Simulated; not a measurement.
# Ge8Mo3W: properties of a relaxed candidate, part 2 of 2

The task, for Ge8Mo3W: see whether it has a gap, which orbitals make up the states near it and how charge is shared, tighten the relaxation and test it by its phonons.

DFT PBE, scalar-relativistic, plane waves, PAW. Earlier steps stand in the parts before.

## (3) A further run, with the input changed

input.yaml

```yaml
crystal:
  lattice:
    - [4.7213432, 0.0, 0.0]
    - [0.0, 4.7213432, 0.0]
    - [0.0, 0.0, 8.2866493]
  atoms:
    - { symbol: Ge, position: [0.0, 0.0, 0.338208] }
    - { symbol: Ge, position: [0.0, 0.5, 0.837749] }
    - { symbol: Ge, position: [0.5, 0.0, 0.837749] }
    - { symbol: Ge, position: [0.5, 0.5, 0.338637] }
    - { symbol: Ge, position: [0.0, 0.0, 0.661792] }
    - { symbol: Ge, position: [0.0, 0.5, 0.162251] }
    - { symbol: Ge, position: [0.5, 0.0, 0.162251] }
    - { symbol: Ge, position: [0.5, 0.5, 0.661363] }
    - { symbol: Mo, position: [0.0, 0.0, 0.0] }
    - { symbol: Mo, position: [0.0, 0.5, 0.5] }
    - { symbol: Mo, position: [0.5, 0.0, 0.5] }
    - { symbol: W, position: [0.5, 0.5, 0.0] }
basis:
  ecutwfc: 420
kpoints:
  mp_grid: { grid: [1, 1, 1] }
hamiltonian:
  xc: pbe
scf:
  occupations: { method: gaussian, width: 0.1 }
  max_iter: 60
output:
  forces: true
  eigenvalues: true
  stress: true
```

On the command line:

```sh
> dft run input.yaml --threads 4 --pin off --max-ram 8192MiB --backend cpu --events-out ev --progress --plain --runs-dir out
```

Output, cut to the lines that bear on the results:

```text
Warning: RAYON_NUM_THREADS=4 ignored (pool sized by the plan → 4); use --threads N
[...]
Pseudopotentials: kind: paw
Pseudopotential: Ge, paw, valence charge 14, recommended cutoff 420 eV (normal), Ge.paw
Pseudopotential: Mo, paw, valence charge 14, recommended cutoff 420 eV (normal), Mo.paw
Pseudopotential: W, paw, valence charge 14, recommended cutoff 420 eV (normal), W.paw
Functional definition: PBE
[...]
Crystal: 12 atoms, lattice volume = 184.718 Å³
Basis set: ecut = 420 eV, 3595 PW (Γ), exchange–correlation on 64×64×120 points (8 copies of the dense FFT grid, shifted against one another)
Bands: 101, of which v1, the nominal top of the filled ones, is band 84 counted from 1 (83 counted from 0)
Symmetry: 16 space group operations
Space group: P4/mmm (ITA 123), of the structure as read, at distance tolerance 5.7e-5 Å
k-points: 1
[...]
SCF converged after 14 iterations
Free energy (F): -59607.765310 eV
[...]
E sigma→0 (E₀):  -59607.687646 eV
Entropy (-TS):   -0.155329 eV (-12.944 meV/atom)
Fermi energy:    16.581064 eV
[...]
--- Forces (eV/Å), atoms counted from 1 ---
  atom   1  Ge    -0.00000000     0.00000000    -1.49703272
  atom   2  Ge    -0.00000000     0.00000000    -1.56460831
  atom   3  Ge     0.00000000     0.00000000    -1.56460831
  atom   4  Ge     0.00000000    -0.00000000    -1.47639261
  atom   5  Ge    -0.00000000     0.00000000     1.49703272
  atom   6  Ge    -0.00000000     0.00000000     1.56460831
  atom   7  Ge     0.00000000     0.00000000     1.56460831
  atom   8  Ge     0.00000000     0.00000000     1.47639261
[...]
--- Stress (GPa, compression-positive) ---
       11.776437       0.000000       0.000000
        0.000000      11.776437       0.000000
        0.000000       0.000000      -9.104250
  P = ⅓ Tr σ = 4.8162 GPa (48.162 kbar)
--- Band table (eV) ---
[...]
```

It took 0.91 s on 4 threads of Arm Neoverse V2, shared host; peak memory 0.38 GiB.

## (4) Checking the result

The program finished normally. That alone doesn't make the input a sound one.

In the input, kpoints.mp_grid.grid is [1, 1, 1]. The zone is sampled at a single point, which suits only large cells or molecules.

The way back: set kpoints.mp_grid.grid to [8, 8, 6].

```tsv
run	ending	energy change	pressure (GPa)	gap (eV)	force (eV/Å)	cycles	time
step 2	converged	0	0.0	0.00	0.00	7	72 s
altered	converged	+503.7 meV/atom	4.8	0.10	1.56	14	0.91 s
```

Changing the k-point mesh moves the energy by +503.7 meV/atom, and the pressure goes from 0.0 to 4.8 GPa, the mesh shows a spacing of 0.10 eV at the Fermi level, which on a coarse mesh need not be a gap and the largest force goes from 0.00 to 1.56 eV/Å. The energy is not variational in the mesh, so the sign tells nothing. A gap read on a mesh depends on which points the mesh holds, and a coarse mesh shifts the density too.

## (5) Relaxing to 0.001 eV/Å, on the response runs' mesh and smearing

input.yaml

```yaml
crystal:
  lattice:
    - [4.7213432, 0.0, 0.0]
    - [0.0, 4.7213432, 0.0]
    - [0.0, 0.0, 8.2866493]
  atoms:
    - { symbol: Ge, position: [0.0, 0.0, 0.338208] }
    - { symbol: Ge, position: [0.0, 0.5, 0.837749] }
    - { symbol: Ge, position: [0.5, 0.0, 0.837749] }
    - { symbol: Ge, position: [0.5, 0.5, 0.338637] }
    - { symbol: Ge, position: [0.0, 0.0, 0.661792] }
    - { symbol: Ge, position: [0.0, 0.5, 0.162251] }
    - { symbol: Ge, position: [0.5, 0.0, 0.162251] }
    - { symbol: Ge, position: [0.5, 0.5, 0.661363] }
    - { symbol: Mo, position: [0.0, 0.0, 0.0] }
    - { symbol: Mo, position: [0.0, 0.5, 0.5] }
    - { symbol: Mo, position: [0.5, 0.0, 0.5] }
    - { symbol: W, position: [0.5, 0.5, 0.0] }
basis:
  ecutwfc: 420
kpoints:
  mp_grid: { grid: [8, 8, 6] }
hamiltonian:
  xc: pbe
scf:
  occupations: { method: fermi_dirac, width: 0.15 }
output:
  forces: true
  stress: true
  eigenvalues: true
relax:
  adjacent_minimum: "off"
  f_tol: 0.001
  max_steps: 60
  cell: { stress_tol: 0.01 }
```

On the command line:

```sh
> dft run input.yaml --threads 4 --pin off --max-ram 8192MiB --backend cpu --events-out ev --progress --plain --runs-dir out
```

Output, cut to the lines that bear on the results:

```text
Warning: RAYON_NUM_THREADS=4 ignored (pool sized by the plan → 4); use --threads N
band count auto-derived: 103 (N_el = 168.0; filled up to band 84; 101 by the electrons, moments and atoms)
[...]
Pseudopotentials: kind: paw
Pseudopotential: Ge, paw, valence charge 14, recommended cutoff 420 eV (normal), Ge.paw
Pseudopotential: Mo, paw, valence charge 14, recommended cutoff 420 eV (normal), Mo.paw
Pseudopotential: W, paw, valence charge 14, recommended cutoff 420 eV (normal), W.paw
Functional definition: PBE
[...]
Crystal: 12 atoms, lattice volume = 184.718 Å³
Basis set: ecut = 420 eV, 3595 PW (Γ), exchange–correlation on 64×64×120 points (8 copies of the dense FFT grid, shifted against one another)
Bands: 103, of which v1, the nominal top of the filled ones, is band 84 counted from 1 (83 counted from 0)
Symmetry: 16 space group operations
[...]
  cell:  # Å, volume = 184.9917 Å³
    - [4.719634480295901, 0.0, 0.0]
    - [0.0, 4.719634480295901, 0.0]
    - [0.0, 0.0, 8.304921211366139]
  atoms:
    - { symbol: Ge, position: [-1.8776001564557186e-35, 7.303253791022951e-37, 0.3381293712221615] }
    - { symbol: Ge, position: [1.6518632210968276e-35, 0.5, 0.8376714897179193] }
    - { symbol: Ge, position: [0.5, -6.240962330510523e-37, 0.8376714897179193] }
    - { symbol: Ge, position: [0.5, 0.5, 0.3385044481798641] }
    - { symbol: Ge, position: [-1.3677002554097527e-35, 8.099972386407273e-37, 0.6618706287778384] }
    - { symbol: Ge, position: [1.1738320638662344e-35, 0.5, 0.16232851028208062] }
    - { symbol: Ge, position: [0.5, 7.303253791022951e-37, 0.16232851028208062] }
    - { symbol: Ge, position: [0.5, 0.5, 0.661495551820136] }
    - { symbol: Mo, position: [-6.984566352869222e-35, -6.838501277048765e-36, 3.816085635983236e-21] }
    - { symbol: Mo, position: [1.7156007087275733e-35, 0.5, 0.5] }
    - { symbol: Mo, position: [0.5, 8.458495754330217e-36, 0.5] }
    - { symbol: W, position: [0.5, 0.5, 3.816085635983236e-21] }
```

Run time: 79 s. Hardware: 4 threads of Arm Neoverse V2, shared host; peak memory 1.3 GiB.

Relaxation path:

| step | E - E(step 1) (eV/cell) | largest force component (eV/Å) | pressure (GPa) | volume (Å³) |
| --- | --- | --- | --- | --- |
| 1 | 0.0000 | 0.0316 | 0.26 | 184.72 |
| 2 | -0.0003 | 0.0180 | -0.14 | 185.12 |
| 3 | -0.0009 | 0.0007 | -0.01 | 184.99 |
| 4 | -0.0010 | 0.0007 | -0.01 | 184.99 |

Step 1 is the start. Step 4 repeats the geometry before it on a plane-wave basis chosen anew for that cell, so its energy need not be comparable with the rows above.

|  | before | after | change |
| --- | --- | --- | --- |
| a (Å) | 4.721 | 4.720 | 0.0 % |
| b (Å) | 4.721 | 4.720 | 0.0 % |
| c (Å) | 8.287 | 8.305 | +0.2 % |
| volume (Å³/atom) | 15.39 | 15.42 | +0.1 % |
| shortest distance (Å) | 2.674 | 2.682 | +0.3 % |
| space group (0.01 Å) | P4/mmm | P4/mmm | same |

The run keeps the 16 symmetry operations of the start, so it could not have lowered the symmetry.

## (6) Phonons on a q mesh

input.yaml

```yaml
crystal:
  lattice:
    - [4.7196344803, 0.0, 0.0]
    - [0.0, 4.7196344803, 0.0]
    - [0.0, 0.0, 8.3049212114]
  atoms:
    - { symbol: Ge, position: [0.0, 0.0, 0.3381293712] }
    - { symbol: Ge, position: [0.0, 0.5, 0.8376714897] }
    - { symbol: Ge, position: [0.5, 0.0, 0.8376714897] }
    - { symbol: Ge, position: [0.5, 0.5, 0.3385044482] }
    - { symbol: Ge, position: [0.0, 0.0, 0.6618706288] }
    - { symbol: Ge, position: [0.0, 0.5, 0.1623285103] }
    - { symbol: Ge, position: [0.5, 0.0, 0.1623285103] }
    - { symbol: Ge, position: [0.5, 0.5, 0.6614955518] }
    - { symbol: Mo, position: [0.0, 0.0, 0.0] }
    - { symbol: Mo, position: [0.0, 0.5, 0.5] }
    - { symbol: Mo, position: [0.5, 0.0, 0.5] }
    - { symbol: W, position: [0.5, 0.5, 0.0] }
basis:
  ecutwfc: 420
kpoints:
  mp_grid: { grid: [8, 8, 6] }
hamiltonian:
  xc: pbe
scf:
  occupations: { method: fermi_dirac, width: 0.15 }
output:
  eigenvalues: true
phonons:
  method: dfpt
  qmesh: [2, 2, 1]
  temperatures: { t_max: 1000, t_step: 100 }
  qpath:
    path:
      - [[0.0, 0.0, 0.0], [0.0, 0.5, 0.0], [0.5, 0.5, 0.0], [0.0, 0.0, 0.0], [0.0, 0.0, 0.5], [0.0, 0.5, 0.5], [0.5, 0.5, 0.5], [0.0, 0.0, 0.5]]
      - [[0.0, 0.5, 0.0], [0.0, 0.5, 0.5]]
      - [[0.5, 0.5, 0.0], [0.5, 0.5, 0.5]]
    npoints: 8
```

On the command line:

```sh
> dft run input.yaml --threads 4 --pin off --max-ram 8192MiB --backend cpu --events-out ev --progress --plain --runs-dir out
```

Output:

```text
Warning: RAYON_NUM_THREADS=4 ignored (pool sized by the plan → 4); use --threads N
band count auto-derived: 103 (N_el = 168.0; filled up to band 84; 101 by the electrons, moments and atoms)
Engine: dft, aarch64-unknown-linux-gnu
Pseudopotentials: kind: paw
Pseudopotential: Ge, paw, valence charge 14, recommended cutoff 420 eV (normal), Ge.paw
Pseudopotential: Mo, paw, valence charge 14, recommended cutoff 420 eV (normal), Mo.paw
Pseudopotential: W, paw, valence charge 14, recommended cutoff 420 eV (normal), W.paw
Functional definition: PBE
  parameter kappa = 0.804
  parameter beta = 0.06672455060314922
  exchange = pbe_x(kappa = kappa, mu = beta*pi^2/3)
  correlation = pbe_c(beta = beta)
Crystal: 12 atoms, lattice volume = 184.992 Å³
Basis set: ecut = 420 eV, 3603 PW (Γ), exchange–correlation on 64×64×120 points (8 copies of the dense FFT grid, shifted against one another)
Bands: 103, of which v1, the nominal top of the filled ones, is band 84 counted from 1 (83 counted from 0)
Symmetry: 16 space group operations
k-points: 60 of 384
Non-local potential: Ge, projectors of the file, l = 0: 2, l = 1: 2, l = 2: 3, l = 3: 1
Non-local potential: Mo, projectors of the file, l = 0: 3, l = 1: 2, l = 2: 2, l = 3: 1
Non-local potential: W, projectors of the file, l = 0: 3, l = 1: 2, l = 2: 2, l = 3: 1
PAW form: soft (Blöchl's): semilocal exchange-correlation on the pseudo side does not see the compensation charge
PAW one-centre angular grid: Ge, 590 points (default); XC on 64 Gauss nodes
PAW one-centre angular grid: Mo, 590 points (default); XC on 64 Gauss nodes
PAW one-centre angular grid: W, 590 points (default); XC on 64 Gauss nodes
Initial density: superposition of atomic densities (neutral atoms: chi_scale 0, normalization atom), corrected by the library's trained network
Initial wavefunctions: pseudopotential atomic-orbital guess
Functional: x = pbe(κ = 0.804, μ = 0.2195149727645171), c = pbe(β = 0.06672455060314922)
SCF iter   1: F=—  HF=-59613.922644 eV  |F-HF|=—  |Δ(HF+E_count)|=         —  Δρ=2.88e-3  dr2=1.14e-2  ethr=1.77e-3  ⟨swp⟩=5.6  Hψ=24948  notcnv=0  defer=2
preconditioner: auto → Kerker (q_TF=auto, 2.685 Å⁻¹)  [metal: Δε(μ)=0.019 eV  Ē_g=19.398 eV  σ=0.150 eV  W_gap=0.03  n_scr=58 (ndim 8)  ℏωp=31.8 eV  f_vac=0.000  D(μ)=3.38/eV (n_scr^D=16)]
SCF iter   2: F=—  HF=-59613.924519 eV  |F-HF|=—  |Δ(HF+E_count)|=   1.88e-3  Δρ=1.69e-3  dr2=4.48e-3  ethr=6.79e-6  ⟨swp⟩=1.7  Hψ=7341  notcnv=0  defer=2
SCF iter   3: F=—  HF=-59613.925203 eV  |F-HF|=—  |Δ(HF+E_count)|=   6.84e-4  Δρ=2.50e-4  dr2=2.12e-4  ethr=2.67e-6  ⟨swp⟩=2.0  Hψ=7397  notcnv=0  defer=2
SCF iter   4: F=—  HF=-59613.925129 eV  |F-HF|=—  |Δ(HF+E_count)|=   7.41e-5  Δρ=1.17e-4  dr2=3.70e-5  ethr=1.26e-7  ⟨swp⟩=2.0  Hψ=10065  notcnv=0  defer=2
SCF iter   5: F=—  HF=-59613.925126 eV  |F-HF|=—  |Δ(HF+E_count)|=   2.78e-6  Δρ=3.77e-5  dr2=3.60e-6  ethr=2.20e-8  ⟨swp⟩=2.0  Hψ=10029  notcnv=0  defer=2
SCF iter   6: F=—  HF=-59613.925122 eV  |F-HF|=—  |Δ(HF+E_count)|=   4.68e-6  Δρ=8.59e-6  dr2=4.28e-7  ethr=2.14e-9  ⟨swp⟩=2.5  Hψ=8868  notcnv=0  defer=2
SCF iter   7: F=—  HF=-59613.925122 eV  |F-HF|=—  |Δ(HF+E_count)|=   2.16e-8  Δρ=2.09e-6  dr2=3.32e-8  ethr=2.55e-10  ⟨swp⟩=2.0  Hψ=6767  notcnv=0  defer=2
SCF iter   8: F=—  HF=-59613.925122 eV  |F-HF|=—  |Δ(HF+E_count)|=   2.89e-9  Δρ=1.02e-6  dr2=3.61e-9  ethr=1.98e-11  ⟨swp⟩=2.0  Hψ=10117  notcnv=0  defer=2
SCF iter   9: F=—  HF=-59613.925122 eV  |F-HF|=—  |Δ(HF+E_count)|=   1.82e-9  Δρ=4.40e-7  dr2=6.93e-10  ethr=2.15e-12  ⟨swp⟩=2.0  Hψ=10160  notcnv=0  defer=2
SCF iter  10: F=—  HF=-59613.925122 eV  |F-HF|=—  |Δ(HF+E_count)|=  1.38e-10  Δρ=1.02e-7  dr2=4.24e-11  ethr=1.00e-12  ⟨swp⟩=2.0  Hψ=8222  notcnv=0  defer=2
SCF iter  11: F=-59613.925122 eV  HF=-59613.925122 eV  |F-HF|=1.46e-11  |Δ(HF+E_count)|=  1.46e-11  Δρ=2.20e-8  dr2=1.16e-12  ethr=1.00e-12  ⟨swp⟩=7.0  Hψ=24153  notcnv=0
SCF 1 converged in 11 iterations: F = -59613.925122 eV  dr2 = 1.16e-12
phonons: the bands overlap, so this run is a metal and interpolates without the dipole-dipole term. If the crystal is really an insulator or semiconductor, its LO-TO splitting is missing
NSCF: frozen V_eff on 60 k-points
NSCF: frozen V_eff on 100 k-points
DFPT response loops at q = (0, 0, 0) (fractional): preconditioner auto → Kerker (q_TF=auto, 2.685 Å⁻¹) (partly filled bands, converged f_vac=0.000); β = 1.00, the filter's whole step (`scf.mixing.beta` (0.50) is not read by the response loops under this deck's `scf.mixing.preconditioner`; to damp them name `kerker` or `kerker_dos`, under which they read `scf.mixing.beta`, and type it under 1.00, their step now; both keys bind the ground state too); Broyden in place of MSR1
NSCF: frozen V_eff on 200 k-points
DFPT response loops at q = (0, -0.5, 0) (fractional): mixed as the last ones told, above
```

It took 40 min on 4 threads of Arm Neoverse V2, shared host.

Time ran out before the run ended; nothing from it is used below.

## (7) Zone-centre modes

Changes to input.yaml since step 6:

```diff
@@ -30,9 +30 @@
   method: dfpt
-  qmesh: [2, 2, 1]
-  temperatures: { t_max: 1000, t_step: 100 }
-  qpath:
-    path:
-      - [[0.0, 0.0, 0.0], [0.0, 0.5, 0.0], [0.5, 0.5, 0.0], [0.0, 0.0, 0.0], [0.0, 0.0, 0.5], [0.0, 0.5, 0.5], [0.5, 0.5, 0.5], [0.0, 0.0, 0.5]]
-      - [[0.0, 0.5, 0.0], [0.0, 0.5, 0.5]]
-      - [[0.5, 0.5, 0.0], [0.5, 0.5, 0.5]]
-    npoints: 8
```

On the command line:

```sh
> dft run input.yaml --threads 4 --pin off --max-ram 8192MiB --backend cpu --events-out ev --progress --plain --runs-dir out
```

Output:

```text
Warning: RAYON_NUM_THREADS=4 ignored (pool sized by the plan → 4); use --threads N
band count auto-derived: 103 (N_el = 168.0; filled up to band 84; 101 by the electrons, moments and atoms)
zone centre: on kpoints.mp_grid the ground state, and the responses unless they are solved on pairs of k-points, stand on 100 of the mesh's 384 k-points, reduced under 4 symmetry operations, with k and −k counted as one. Each operation leaves every solved displacement unchanged or reverses it
Engine: dft, aarch64-unknown-linux-gnu
Pseudopotentials: kind: paw
Pseudopotential: Ge, paw, valence charge 14, recommended cutoff 420 eV (normal), Ge.paw
Pseudopotential: Mo, paw, valence charge 14, recommended cutoff 420 eV (normal), Mo.paw
Pseudopotential: W, paw, valence charge 14, recommended cutoff 420 eV (normal), W.paw
Functional definition: PBE
  parameter kappa = 0.804
  parameter beta = 0.06672455060314922
  exchange = pbe_x(kappa = kappa, mu = beta*pi^2/3)
  correlation = pbe_c(beta = beta)
Crystal: 12 atoms, lattice volume = 184.992 Å³
Basis set: ecut = 420 eV, 3603 PW (Γ), exchange–correlation on 64×64×120 points (8 copies of the dense FFT grid, shifted against one another)
Bands: 103, of which v1, the nominal top of the filled ones, is band 84 counted from 1 (83 counted from 0)
Symmetry: 16 space group operations
k-points: 100 of 384 (irreducible under 4 space group operations, time reversal used)
Non-local potential: Ge, projectors of the file, l = 0: 2, l = 1: 2, l = 2: 3, l = 3: 1
Non-local potential: Mo, projectors of the file, l = 0: 3, l = 1: 2, l = 2: 2, l = 3: 1
Non-local potential: W, projectors of the file, l = 0: 3, l = 1: 2, l = 2: 2, l = 3: 1
PAW form: soft (Blöchl's): semilocal exchange-correlation on the pseudo side does not see the compensation charge
PAW one-centre angular grid: Ge, 590 points (default); XC on 64 Gauss nodes
PAW one-centre angular grid: Mo, 590 points (default); XC on 64 Gauss nodes
PAW one-centre angular grid: W, 590 points (default); XC on 64 Gauss nodes
Initial density: superposition of atomic densities (neutral atoms: chi_scale 0, normalization atom), corrected by the library's trained network
Initial wavefunctions: pseudopotential atomic-orbital guess
Functional: x = pbe(κ = 0.804, μ = 0.2195149727645171), c = pbe(β = 0.06672455060314922)
SCF iter   1: F=—  HF=-59613.922620 eV  |F-HF|=—  |Δ(HF+E_count)|=         —  Δρ=2.88e-3  dr2=1.14e-2  ethr=1.77e-3  ⟨swp⟩=5.6  Hψ=41560  notcnv=0  defer=4
preconditioner: auto → Kerker (q_TF=auto, 2.685 Å⁻¹)  [metal: Δε(μ)=0.019 eV  Ē_g=19.398 eV  σ=0.150 eV  W_gap=0.03  n_scr=58 (ndim 8)  ℏωp=31.8 eV  f_vac=0.000  D(μ)=3.38/eV (n_scr^D=16)]
SCF iter   2: F=—  HF=-59613.924520 eV  |F-HF|=—  |Δ(HF+E_count)|=   1.90e-3  Δρ=1.69e-3  dr2=4.48e-3  ethr=6.79e-6  ⟨swp⟩=1.6  Hψ=12131  notcnv=0  defer=4
SCF iter   3: F=—  HF=-59613.925205 eV  |F-HF|=—  |Δ(HF+E_count)|=   6.85e-4  Δρ=2.50e-4  dr2=2.11e-4  ethr=2.67e-6  ⟨swp⟩=2.0  Hψ=12350  notcnv=0  defer=4
SCF iter   4: F=—  HF=-59613.925132 eV  |F-HF|=—  |Δ(HF+E_count)|=   7.25e-5  Δρ=1.17e-4  dr2=3.68e-5  ethr=1.26e-7  ⟨swp⟩=2.0  Hψ=16789  notcnv=0  defer=4
SCF iter   5: F=—  HF=-59613.925126 eV  |F-HF|=—  |Δ(HF+E_count)|=   6.54e-6  Δρ=3.76e-5  dr2=3.60e-6  ethr=2.19e-8  ⟨swp⟩=2.0  Hψ=16726  notcnv=0  defer=4
SCF iter   6: F=—  HF=-59613.925122 eV  |F-HF|=—  |Δ(HF+E_count)|=   4.16e-6  Δρ=8.50e-6  dr2=4.21e-7  ethr=2.14e-9  ⟨swp⟩=2.4  Hψ=14212  notcnv=0  defer=4
SCF iter   7: F=—  HF=-59613.925122 eV  |F-HF|=—  |Δ(HF+E_count)|=   2.14e-8  Δρ=2.07e-6  dr2=3.32e-8  ethr=2.51e-10  ⟨swp⟩=2.0  Hψ=11309  notcnv=0  defer=4
SCF iter   8: F=—  HF=-59613.925122 eV  |F-HF|=—  |Δ(HF+E_count)|=   2.84e-9  Δρ=1.03e-6  dr2=3.63e-9  ethr=1.97e-11  ⟨swp⟩=2.0  Hψ=16859  notcnv=0  defer=4
SCF iter   9: F=—  HF=-59613.925122 eV  |F-HF|=—  |Δ(HF+E_count)|=   1.85e-9  Δρ=4.41e-7  dr2=6.94e-10  ethr=2.16e-12  ⟨swp⟩=2.0  Hψ=16932  notcnv=0  defer=4
SCF iter  10: F=—  HF=-59613.925122 eV  |F-HF|=—  |Δ(HF+E_count)|=  1.31e-10  Δρ=1.01e-7  dr2=4.21e-11  ethr=1.00e-12  ⟨swp⟩=2.0  Hψ=13606  notcnv=0  defer=4
SCF iter  11: F=-59613.925122 eV  HF=-59613.925122 eV  |F-HF|=0.00e0  |Δ(HF+E_count)|=    0.00e0  Δρ=2.18e-8  dr2=1.13e-12  ethr=1.00e-12  ⟨swp⟩=6.9  Hψ=40403  notcnv=0
SCF 1 converged in 11 iterations: F = -59613.925122 eV  dr2 = 1.13e-12
DFPT response loops at Γ: preconditioner auto → Kerker (q_TF=auto, 2.685 Å⁻¹) (partly filled bands, converged f_vac=0.000); β = 1.00, the filter's whole step (`scf.mixing.beta` (0.50) is not read by the response loops under this deck's `scf.mixing.preconditioner`; to damp them name `kerker` or `kerker_dos`, under which they read `scf.mixing.beta`, and type it under 1.00, their step now; both keys bind the ground state too); Broyden in place of MSR1
```

It took 14 min on 4 threads of Arm Neoverse V2, shared host.

It was stopped at the time limit.

## (8) Outcome

The summary covers parts 1 to 2.

| quantity | value |
| --- | --- |
| gap | none (metal) |
| states at the Fermi level | 1.99 per eV per cell |

What this shows: It comes out metallic. Of the projected weight within 0.25 eV of the Fermi level, the largest part is Mo 4d (57 %) and Ge 4p (18 %). Spin-orbit coupling is left out, which matters for the bands of W.
